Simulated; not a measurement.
# V3Sb4: one candidate of a structure search, part 4 of 4

Where does this trial cell of V3Sb4 go when cell and atoms are let free?

DFT PBE, scalar-relativistic, plane waves, PAW. The steps go on from the part before.

### 5 Changing settings: occupations.method cold, mixing.algorithm broyden, mixing.beta 0.5, mixing.ndim 4, lower_state_search standard

input.yaml reads:

```yaml
crystal:
  lattice:
    - [0.0, 5.6877720612, 5.6877720612]
    - [5.6877720612, 0.0, 5.6877720612]
    - [5.6877720612, 5.6877720612, 0.0]
  atoms:
    - { symbol: V, position: [0.5, 0.5, 0.5], spin: 1.64 }
    - { symbol: V, position: [0.75, 0.75, 0.75], spin: 1.64 }
    - { symbol: V, position: [0.125, 0.125, 0.125], spin: 1.64 }
    - { symbol: V, position: [0.625, 0.125, 0.125], spin: 1.64 }
    - { symbol: V, position: [0.125, 0.125, 0.625], spin: 1.64 }
    - { symbol: V, position: [0.125, 0.625, 0.125], spin: 1.64 }
    - { symbol: Sb, position: [0.8833413243, 0.8833413243, 0.8833413243] }
    - { symbol: Sb, position: [0.9000239729, 0.3666586757, 0.3666586757] }
    - { symbol: Sb, position: [0.8833413243, 0.8833413243, 0.3499760271] }
    - { symbol: Sb, position: [0.3666586757, 0.9000239729, 0.3666586757] }
    - { symbol: Sb, position: [0.3499760271, 0.8833413243, 0.8833413243] }
    - { symbol: Sb, position: [0.3666586757, 0.3666586757, 0.3666586757] }
    - { symbol: Sb, position: [0.8833413243, 0.3499760271, 0.8833413243] }
    - { symbol: Sb, position: [0.3666586757, 0.3666586757, 0.9000239729] }
basis:
  ecutwfc: 420
kpoints:
  mp_grid: { grid: [6, 6, 6] }
hamiltonian:
  xc: pbe
scf:
  occupations: { method: cold, width: 0.1 }
  mixing: { algorithm: broyden, beta: 0.5, ndim: 4 }
  lower_state_search: standard
output:
  forces: true
  eigenvalues: true
  stress: true
magnetization:
  spin_polarized: true
```

Command:

```sh
dft run input.yaml --threads 1 --pin off --max-ram 2560MiB --backend cpu --events-out ev --progress --plain --runs-dir out
```

What it wrote:

```text
Warning: RAYON_NUM_THREADS=1 ignored (pool sized by the plan → 1); use --threads N
Engine: dft, x86_64-unknown-linux-gnu
Pseudopotentials: kind: paw
Pseudopotential: V, paw, valence charge 13, recommended cutoff 420 eV (normal), V.paw
Pseudopotential: Sb, paw, valence charge 15, recommended cutoff 420 eV (normal), Sb.paw
Functional definition: PBE
  parameter kappa = 0.804
  parameter beta = 0.06672455060314922
  exchange = pbe_x(kappa = kappa, mu = beta*pi^2/3)
  correlation = pbe_c(beta = beta)
Crystal: 14 atoms, lattice volume = 368.007 Å³
Basis set: ecut = 420 eV, 7239 PW (Γ), exchange–correlation on 108×108×108 points (8 copies of the dense FFT grid, shifted against one another)
Bands: 125, of which v1, the nominal top of the filled ones, is band 99 counted from 1 (98 counted from 0)
Symmetry: 48 space group operations
Space group: Fd-3m (ITA 227), of the structure as read, at distance tolerance 7.2e-5 Å
Magnetic group: BNS 227.128 (UNI 1630), of the structure as read, at distance tolerance 7.2e-5 Å
k-points: 16 of 216
Non-local potential: V, projectors of the file, l = 0: 3, l = 1: 2, l = 2: 3, l = 3: 1
Non-local potential: Sb, projectors of the file, l = 0: 2, l = 1: 2, l = 2: 2, l = 3: 2
PAW form: soft (Blöchl's): semilocal exchange-correlation on the pseudo side does not see the compensation charge
PAW one-centre angular grid: V, 590 points (default); XC on 64 Gauss nodes
PAW one-centre angular grid: Sb, 590 points (default); XC on 64 Gauss nodes
Initial density: superposition of atomic densities (chi_scale 0.1, normalization cell)
Starting moments: Σ|m| = 9.84 μB on 6 of 14 sites
Initial wavefunctions: pseudopotential atomic-orbital guess
Functional: x = pbe(κ = 0.804, μ = 0.2195149727645171), c = pbe(β = 0.06672455060314922)
iter 1 solved again at ethr=2.15e-3 eV; its pass at ethr=3.10e-3 eV (dr2=4.27e0 eV) is discarded
SCF iter   1: F=—  HF=-69343.160895 eV  |F-HF|=—  |Δ(HF+E_count)|=         —  Δρ=2.71e-2 (↑2.71e-2 ↓1.74e-2)  dr2=4.29e0  dr2_m=7.17e-1  M=7.526 μB ∫|m|=8.947 μB  β_m=1.00  ethr=2.15e-3  ⟨swp⟩=1.0  Hψ=19386  notcnv=0
Mixer restart at iter 1: flushing history
preconditioner: auto → Kerker (q_TF=auto, 2.461 Å⁻¹)  [metal: Δε(μ)=0.004 eV  Ē_g=5.270 eV  σ=0.100 eV  W_gap=0.02  n_scr=88 (ndim 4)  ℏωp=16.2 eV  f_vac=0.000  D(μ)=18.90/eV (n_scr^D=168)]
spin=Collinear: Kerker preconditioning applied to the charge; magnetization (m = ρ↑ − ρ↓) channel mixes plain (no charge-response kernel on spin).
SCF iter   2: F=—  HF=-69341.737363 eV  |F-HF|=—  |Δ(HF+E_count)|=    1.42e0  Δρ=1.60e-2 (↑1.60e-2 ↓1.07e-2)  dr2=1.66e0  dr2_m=2.84e-1  M=8.209 μB ∫|m|=10.279 μB  β_m=1.00  ethr=2.15e-3  ⟨swp⟩=2.3  Hψ=6164  notcnv=0  κ⁻¹=1.0e0(r=1)
SCF iter   3: F=—  HF=-69342.884038 eV  |F-HF|=—  |Δ(HF+E_count)|=    1.15e0  Δρ=1.19e-2 (↑1.19e-2 ↓6.49e-3)  dr2=1.55e0  dr2_m=8.77e-2  M=8.638 μB ∫|m|=11.027 μB  β_m=1.00  ethr=8.39e-4  ⟨swp⟩=2.0  Hψ=4929  notcnv=0  defer=413  κ⁻¹=3.4e-2(r=2)
SCF iter   4: F=—  HF=-69344.177764 eV  |F-HF|=—  |Δ(HF+E_count)|=    1.29e0  Δρ=5.75e-3 (↑5.75e-3 ↓3.94e-3)  dr2=8.58e-1  dr2_m=9.35e-3  M=9.060 μB ∫|m|=11.759 μB  β_m=1.00  ethr=7.83e-4  ⟨swp⟩=2.6  Hψ=5352  notcnv=0  defer=410  κ⁻¹=6.7e-3(r=3)
SCF iter   5: F=—  HF=-69344.151844 eV  |F-HF|=—  |Δ(HF+E_count)|=   2.59e-2  Δρ=3.10e-3 (↑3.10e-3 ↓2.53e-3)  dr2=9.12e-2  dr2_m=5.13e-3  M=9.509 μB ∫|m|=12.460 μB  β_m=1.00  ethr=4.33e-4  ⟨swp⟩=3.1  Hψ=7297  notcnv=0  defer=393  κ⁻¹=1.1e-3(r=4)
SCF iter   6: F=—  HF=-69344.235041 eV  |F-HF|=—  |Δ(HF+E_count)|=         —  Δρ=3.68e-3 (↑3.68e-3 ↓1.29e-3)  dr2=7.46e-2  dr2_m=1.20e-2  M=9.316 μB ∫|m|=12.110 μB  β_m=1.00  ethr=4.60e-5  ⟨swp⟩=2.1  Hψ=6549  notcnv=0  defer=389
Mixer restart at iter 6: flushing history
SCF iter   7: F=—  HF=-69344.317536 eV  |F-HF|=—  |Δ(HF+E_count)|=   8.25e-2  Δρ=2.40e-3 (↑2.40e-3 ↓1.02e-3)  dr2=5.47e-2  dr2_m=3.63e-3  M=9.169 μB ∫|m|=11.929 μB  β_m=1.00  ethr=3.77e-5  ⟨swp⟩=2.0  Hψ=5132  notcnv=0  defer=389  κ⁻¹=1.0e0(r=1)
[... 6 lines left out ...]
iteration 12: the input's own smearing fills from here on; a Gaussian of 0.1 eV has filled iterations ahead of it
[... 4 lines left out ...]
SCF iter  17: F=—  HF=-69344.320219 eV  |F-HF|=—  |Δ(HF+E_count)|=   1.45e-5  S|Δr|=    0.00e0  Δρ=4.07e-5 (↑4.07e-5 ↓2.61e-5)  dr2=3.06e-5  dr2_m=7.81e-7  M=9.018 μB ∫|m|=11.835 μB  β_m=2.00  ethr=1.16e-8  ⟨swp⟩=2.0  Hψ=6875  notcnv=0  defer=389  κ⁻¹=5.1e-4(r=4)
SCF iter  18: F=—  HF=-69344.320221 eV  |F-HF|=—  |Δ(HF+E_count)|=   2.62e-6  S|Δr|=    0.00e0  Δρ=2.15e-5 (↑2.15e-5 ↓1.55e-5)  dr2=7.93e-6  dr2_m=5.56e-7  M=9.017 μB ∫|m|=11.834 μB  β_m=2.00  ethr=1.16e-8  ⟨swp⟩=1.4  Hψ=3641  notcnv=0  defer=389  κ⁻¹=1.5e-2(r=4)
SCF iter  19: F=—  HF=-69344.320222 eV  |F-HF|=—  |Δ(HF+E_count)|=   7.00e-7  S|Δr|=    0.00e0  Δρ=2.00e-5 (↑2.00e-5 ↓1.77e-5)  dr2=4.01e-6  dr2_m=5.51e-7  M=9.014 μB ∫|m|=11.830 μB  β_m=2.00  ethr=4.00e-9  ⟨swp⟩=2.0  Hψ=4532  notcnv=0  defer=389  κ⁻¹=7.7e-3(r=4)
SCF iter  20: F=—  HF=-69344.320223 eV  |F-HF|=—  |Δ(HF+E_count)|=   1.41e-6  S|Δr|=    0.00e0  Δρ=1.46e-5 (↑1.46e-5 ↓5.98e-6)  dr2=2.15e-6  dr2_m=1.51e-7  M=9.014 μB ∫|m|=11.830 μB  β_m=2.00  ethr=2.03e-9  ⟨swp⟩=1.5  Hψ=3925  notcnv=0  defer=389  κ⁻¹=1.4e-2(r=4)
SCF iter  21: F=—  HF=-69344.320223 eV  |F-HF|=—  |Δ(HF+E_count)|=   6.02e-8  S|Δr|=    0.00e0  Δρ=9.89e-6 (↑9.89e-6 ↓8.64e-6)  dr2=8.00e-7  dr2_m=8.07e-8  M=9.013 μB ∫|m|=11.829 μB  β_m=2.00  ethr=1.08e-9  ⟨swp⟩=2.0  Hψ=4377  notcnv=0  defer=389  κ⁻¹=4.1e-2(r=4)
SCF iter  22: F=—  HF=-69344.320224 eV  |F-HF|=—  |Δ(HF+E_count)|=   2.76e-7  S|Δr|=    0.00e0  Δρ=7.55e-6 (↑7.55e-6 ↓4.79e-6)  dr2=3.13e-7  dr2_m=6.71e-8  M=9.014 μB ∫|m|=11.830 μB  β_m=2.00  ethr=4.04e-10  ⟨swp⟩=1.5  Hψ=4032  notcnv=0  defer=389  κ⁻¹=2.0e-2(r=4)
SCF iter  23: F=—  HF=-69344.320224 eV  |F-HF|=—  |Δ(HF+E_count)|=   8.83e-8  S|Δr|=    0.00e0  Δρ=6.27e-6 (↑6.27e-6 ↓2.42e-6)  dr2=3.23e-7  dr2_m=3.18e-8  M=9.014 μB ∫|m|=11.830 μB  β_m=2.00  ethr=1.58e-10  ⟨swp⟩=1.9  Hψ=4029  notcnv=0  defer=389  κ⁻¹=6.3e-3(r=4)
SCF iter  24: F=-69344.320224 eV  HF=-69344.320224 eV  |F-HF|=1.32e-8  |Δ(HF+E_count)|=   2.93e-8  S|Δr|=    0.00e0  Δρ=2.17e-6 (↑2.17e-6 ↓1.51e-6)  dr2=3.66e-8  dr2_m=3.03e-9  M=9.014 μB ∫|m|=11.830 μB  ethr=5.05e-11  ⟨swp⟩=9.3  Hψ=16640  notcnv=0
SCF 1 converged in 24 iterations: F = -69344.320224 eV  dr2 = 3.66e-8
Symmetry: 4 space group operations
k-points: 46 of 216 (time reversal used)
Initial density: read from a saved state, or passed on in memory by an earlier SCF of this step, an earlier step, the calling program or the single point that the run made first
Starting moments: Σ|m| = 9.12 μB on 6 of 14 sites; this step starts from the density that it was given
SCF iter   1: F=—  HF=-69344.026393 eV  |F-HF|=—  |Δ(HF+E_count)|=         —  Δρ=4.94e-3 (↑4.94e-3 ↓4.94e-3)  dr2=1.92e-1  dr2_m=5.52e-2  M=0.000 μB ∫|m|=11.491 μB  ethr=3.10e-3  ⟨swp⟩=6.6  Hψ=42768  notcnv=0  defer=9
preconditioner: auto → Kerker (q_TF=auto, 2.461 Å⁻¹)  [metal: Δε(μ)=0.001 eV  Ē_g=5.119 eV  σ=0.100 eV  W_gap=0.01  n_scr=88 (ndim 4)  ℏωp=16.2 eV  f_vac=0.025  D(μ)=21.07/eV (n_scr^D=180)]
spin=Collinear: Kerker preconditioning applied to the charge; magnetization (m = ρ↑ − ρ↓) channel mixes plain (no charge-response kernel on spin).
SCF iter   2: F=—  HF=-69344.134856 eV  |F-HF|=—  |Δ(HF+E_count)|=   1.08e-1  S|Δr|=    0.00e0  Δρ=5.70e-3 (↑5.70e-3 ↓5.70e-3)  dr2=5.64e-1  dr2_m=3.20e-2  M=0.000 μB ∫|m|=11.770 μB  β_m=0.50  ethr=9.70e-5  ⟨swp⟩=2.0  Hψ=16310  notcnv=0  defer=32
an SCF from the run's density with moments reversed to antiferromagnetic ones (1.52, -1.52, -1.52, 1.52, -1.52, 1.52, 0.00, 0.00, 0.00, 0.00, 0.00, 0.00, 0.00, 0.00 Bohr magnetons, atom by atom) was given up at its iteration 2, 185.37 meV above the state that the run had reached, since by an estimate from its opening its magnetisation's residual leaves no such fall, and it hardly grew: that state stands. To set out from that order, type those moments (crystal.atoms[].spin; where shells were raised to Hund's moment, beside crystal.symmetry.detect: false) under scf.lower_state_search: light: an SCF from the atoms, which can end elsewhere
this state was not tested for a lower state beside it, because cold or Methfessel-Paxton smearing, or corrected tetrahedra, fill the levels in a way that the test cannot read (fill_not_monotonic; see scf.lower_state_search)
SCF converged after 24 iterations
Magnetization: 9.0143 μB (103.5071 up, 94.4929 down)
Absolute magnetization: 11.8577 μB (∫|ρ↑−ρ↓|, with the PAW one-centre terms)
Spin contamination: 0.8039 ħ² per cell (⟨S²⟩ above its minimum at these occupations)
Per-site moments (μB) at R_I (Å): [(1.9411892574260323, 1.083731067654494), (1.941189257426033, 1.083731067654494), (1.3139210262670054, 1.1353122800765638), (1.313921026267003, 1.1353122800765638), (1.3139210262670047, 1.1353122800765638), (1.3139210262670056, 1.1353122800765638), (-0.09354927522131772, 1.0837310676544945), (-0.09354927522131723, 1.083731067654494), (-0.0935492752213177, 1.083731067654494), (-0.09354927522131774, 1.083731067654494), (-0.09354927522131778, 1.083731067654494), (-0.09354927522131724, 1.083731067654494), (-0.09354927522131695, 1.083731067654494), (-0.09354927522131716, 1.083731067654494)]
Free energy (F): -69344.320224 eV
Harris-Foulkes:  -69344.320224 eV  (|F-HF|=1.32e-8)
Internal energy: -69344.302414 eV  (E = F + TS)
E sigma→0 (E₀):  -69344.314287 eV
Entropy (-TS):   -0.017810 eV (-1.272 meV/atom)
Fermi energy:    9.383868 eV
--- Per-component energies (eV) ---
  E_band       = -2778.764531
  E_kinetic    = 3660.825081
  E_local      = -21855.077122  (includes V_loc(G=0)·N_el)
  E_nonlocal   = 2654.391628
  E_hartree    = 9842.309705
  E_xc         = -1877.899395
  E_vxc        = -1745.885764  (∫ρ·V_xc dr)
  E_paw        = -43301.357559  (= ΣΔE_a)
  E_vpaw       = -5177.634352  (= ΣTr[D̂ρ^β])
  E_aug_tail   = 0.001586  (compensation charges beyond the density's cutoff)
  E_ewald      = -18467.496338
  E_smearing   = -0.017810  (= −TS)
  E_closure    = -0.000000  (closes the sum)
  Σ components = -69344.320224   (vs F -69344.320224, Δ=0.00e0)
--- Forces (eV/Å), atoms counted from 1 ---
  atom   1  V     -0.00000000     0.00000000    -0.00000000
  atom   2  V     -0.00000000     0.00000000     0.00000000
  atom   3  V      0.00000000    -0.00000000    -0.00000000
  atom   4  V      0.00000000    -0.00000000     0.00000000
  atom   5  V      0.00000000    -0.00000000    -0.00000000
  atom   6  V      0.00000000    -0.00000000    -0.00000000
  atom   7  Sb     0.00446171     0.00446171     0.00446171
  atom   8  Sb    -0.00446171     0.00446171     0.00446171
  atom   9  Sb    -0.00446171    -0.00446171     0.00446171
  atom  10  Sb     0.00446171    -0.00446171     0.00446171
  atom  11  Sb     0.00446171    -0.00446171    -0.00446171
  atom  12  Sb    -0.00446171    -0.00446171    -0.00446171
  atom  13  Sb    -0.00446171     0.00446171    -0.00446171
  atom  14  Sb     0.00446171     0.00446171    -0.00446171
  max |Σ_I F_I| component: 3.12e-17 eV/Å
--- Stress (GPa, compression-positive) ---
       -0.002830       0.000000       0.000000
        0.000000      -0.002830       0.000000
        0.000000       0.000000      -0.002830
  P = ⅓ Tr σ = -0.0028 GPa (-0.028 kbar)
--- Band table (eV; the first three rows and the last of 32) ---
  k-point 0 ↑: bands = ["-55.4334", "-55.4330", "-55.4330", "-55.4330", "-55.3844", "-55.3844", "-29.3012", "-29.2958", "-29.2958", "-29.2958", "-29.2941", "-29.2941", "-29.2910", "-29.2910", "-29.2910", "-29.2909", "-29.2909", "-29.2909", "-29.2743", "-29.2743", "-29.2743", "-29.2742", "-29.2742", "-29.2742", "-18.9148", "-18.9148", "-18.9147", "-18.9147", "-18.9147", "-18.9101", "-18.9101", "-18.9101", "-18.9064", "-18.9064", "-18.9064", "-18.9050", "-18.9050", "-18.9050", "-18.9016", "-18.9016", "-18.8869", "-18.8859", "-18.8859", "-18.8815", "-18.8815", "-18.8815", "-18.8810", "-18.8810", "-18.8792", "-18.8784", "-18.8784", "-18.8784", "-18.8680", "-18.8680", "-18.8680", "-18.8667", "-18.8667", "-18.8667", "-18.8665", "-18.8665", "-18.8665", "-18.8646", "-18.8646", "-18.8646", "-1.1692", "0.5063", "0.7964", "0.7964", "0.7964", "1.0208", "1.0208", "1.0208", "4.5100", "5.0914", "5.0914", "5.0914", "5.3990", "5.8918", "5.8918", "7.4661", "7.4661", "7.4997", "7.4997", "7.4997", "7.8925", "7.8925", "7.8925", "7.9775", "7.9775", "7.9775", "8.4397", "8.4397", "8.5786", "8.8561", "8.8561", "8.8561", "9.0159", "9.0159", "9.1427", "9.1427", "9.1427", "9.2217", "9.2217", "9.3264", "9.3264", "9.3264", "9.4828", "9.4828", "9.4828", "9.5178", "9.5178", "9.5178", "9.5943", "9.5943", "9.5943", "12.1519", "12.1519", "12.1519", "12.8793", "12.8793", "12.8793", "13.0174", "13.0174", "13.0174", "13.4619"]
  k-point 1 ↑: bands = ["-55.4334", "-55.4330", "-55.4330", "-55.4330", "-55.3844", "-55.3844", "-29.3009", "-29.2958", "-29.2957", "-29.2957", "-29.2940", "-29.2940", "-29.2913", "-29.2912", "-29.2912", "-29.2910", "-29.2909", "-29.2909", "-29.2743", "-29.2743", "-29.2743", "-29.2742", "-29.2742", "-29.2742", "-18.9146", "-18.9146", "-18.9142", "-18.9141", "-18.9141", "-18.9102", "-18.9102", "-18.9100", "-18.9069", "-18.9066", "-18.9066", "-18.9051", "-18.9049", "-18.9049", "-18.9021", "-18.9021", "-18.8861", "-18.8854", "-18.8854", "-18.8815", "-18.8814", "-18.8814", "-18.8808", "-18.8808", "-18.8789", "-18.8784", "-18.8783", "-18.8783", "-18.8685", "-18.8683", "-18.8683", "-18.8670", "-18.8670", "-18.8668", "-18.8666", "-18.8666", "-18.8663", "-18.8650", "-18.8648", "-18.8648", "-1.0929", "0.4092", "0.6910", "0.7970", "0.7970", "1.0064", "1.0064", "1.0180", "4.6710", "5.1906", "5.1906", "5.2888", "5.5412", "5.9698", "5.9698", "7.3897", "7.3897", "7.4112", "7.5121", "7.5121", "7.7337", "7.8359", "7.8359", "7.8544", "7.9381", "7.9381", "8.2745", "8.2745", "8.5325", "8.8005", "8.8005", "8.8370", "8.8635", "8.8635", "9.0783", "9.0783", "9.1683", "9.2432", "9.2813", "9.2813", "9.3765", "9.3765", "9.5033", "9.5033", "9.5178", "9.5345", "9.6715", "9.6715", "9.7274", "9.7863", "9.7863", "11.6556", "12.0176", "12.0176", "12.5750", "12.6351", "12.6351", "12.7793", "12.9056", "12.9056", "13.3030"]
  k-point 2 ↑: bands = ["-55.4333", "-55.4330", "-55.4330", "-55.4330", "-55.3844", "-55.3844", "-29.3000", "-29.2956", "-29.2954", "-29.2954", "-29.2936", "-29.2936", "-29.2924", "-29.2919", "-29.2919", "-29.2910", "-29.2909", "-29.2909", "-29.2743", "-29.2743", "-29.2743", "-29.2742", "-29.2742", "-29.2742", "-18.9144", "-18.9144", "-18.9127", "-18.9125", "-18.9125", "-18.9104", "-18.9104", "-18.9096", "-18.9082", "-18.9069", "-18.9069", "-18.9054", "-18.9047", "-18.9047", "-18.9033", "-18.9033", "-18.8842", "-18.8842", "-18.8842", "-18.8816", "-18.8813", "-18.8813", "-18.8808", "-18.8808", "-18.8794", "-18.8780", "-18.8780", "-18.8779", "-18.8696", "-18.8689", "-18.8689", "-18.8681", "-18.8681", "-18.8671", "-18.8665", "-18.8665", "-18.8662", "-18.8660", "-18.8652", "-18.8652", "-0.8796", "0.0467", "0.6687", "0.8002", "0.8002", "0.9560", "0.9760", "0.9760", "5.0347", "5.4415", "5.4415", "5.6223", "5.9807", "6.1440", "6.1440", "7.1306", "7.1306", "7.1620", "7.3336", "7.4986", "7.4986", "7.7025", "7.7025", "7.7885", "7.8316", "7.8316", "8.1077", "8.1077", "8.2110", "8.6511", "8.6511", "8.8009", "8.8361", "8.8361", "8.9506", "8.9506", "9.1251", "9.3514", "9.3514", "9.4510", "9.4587", "9.4587", "9.5179", "9.5247", "9.5247", "9.5637", "9.8886", "9.8886", "9.9107", "10.2033", "10.2033", "10.9353", "11.5937", "11.5937", "11.9242", "12.0953", "12.0953", "12.3555", "12.6347", "12.6347", "13.3626"]
  k-point 15 ↓: bands = ["-54.1093", "-54.1093", "-54.1090", "-54.1090", "-53.4111", "-53.4111", "-27.9865", "-27.9865", "-27.9839", "-27.9839", "-27.9828", "-27.9828", "-27.9828", "-27.9828", "-27.9817", "-27.9817", "-27.9805", "-27.9805", "-27.3178", "-27.3178", "-27.3177", "-27.3177", "-27.3176", "-27.3176", "-18.9421", "-18.9421", "-18.9403", "-18.9403", "-18.9400", "-18.9400", "-18.9382", "-18.9382", "-18.9369", "-18.9369", "-18.9359", "-18.9359", "-18.9344", "-18.9344", "-18.9329", "-18.9329", "-18.9094", "-18.9094", "-18.9089", "-18.9089", "-18.9083", "-18.9083", "-18.9074", "-18.9074", "-18.9052", "-18.9052", "-18.9023", "-18.9023", "-18.8966", "-18.8966", "-18.8963", "-18.8963", "-18.8960", "-18.8960", "-18.8948", "-18.8948", "-18.8908", "-18.8908", "-18.8897", "-18.8897", "-0.3665", "-0.3665", "0.2682", "0.2682", "0.8047", "0.8047", "1.0143", "1.0143", "6.0547", "6.0547", "6.2004", "6.2004", "6.6281", "6.6281", "6.7642", "6.7642", "7.0459", "7.0459", "7.2176", "7.2176", "7.7493", "7.7493", "8.0709", "8.0709", "8.1574", "8.1574", "8.4221", "8.4221", "8.8854", "8.8854", "9.3323", "9.3323", "10.2499", "10.2499", "10.3904", "10.3904", "10.4866", "10.4866", "10.5381", "10.5381", "10.6437", "10.6437", "10.7775", "10.7775", "10.9778", "10.9778", "11.1127", "11.1127", "11.2077", "11.2077", "11.6417", "11.6417", "11.8414", "11.8414", "12.4518", "12.4518", "12.7495", "12.7495", "12.7889", "12.7889", "13.3366"]
```

Run time: 2.5 min. Hardware: 1 thread of Intel Xeon 6975P-C (Granite Rapids), shared host; peak memory 2.2 GiB.

| run | ending | energy change | pressure (GPa) | gap (eV) | abs. moment (μB) | force (eV/Å) | cycles | time |
| --- | --- | --- | --- | --- | --- | --- | --- | --- |
| step 4 | converged | 0 | 0.0 | 0.00 | 11.88 | 0.00 | - | 4.5 min |
| variant | converged | -0.1 meV/atom (σ→0) | 0.0 | 0.00 | 11.86 | 0.01 | 24 | 2.5 min |

Changing the smearing, mixing and search for lower states leaves the energy as it was (-0.1 meV/atom).

### 6 Results

The summary covers parts 1 to 4. Changes of volume or cell count from the first structure of part 1.

| quantity | value |
| --- | --- |
| symmetry at the end (tolerance 0.05 Å) | space group Fd-3m (No. 227) |
| conventional cell | a = 11.376 Å, b = 11.376 Å, c = 11.376 Å, α = 90.00°, β = 90.00°, γ = 90.00° |
| volume | 26.29 Å³/atom |
| energy over the elements | +0.43 eV/atom |
| gap on the mesh | none (metal) |
| total moment | 9.06 μB/cell |

What this shows: The space group Fd-3m (No. 227) is kept, and the volume per atom grows by 26.0 % from the first guess. The formation energy is positive, so the separate elements lie lower. No finished test with a distortion of lower symmetry is shown, so the end may be a saddle point. The runs treat Sb without spin-orbit coupling. 
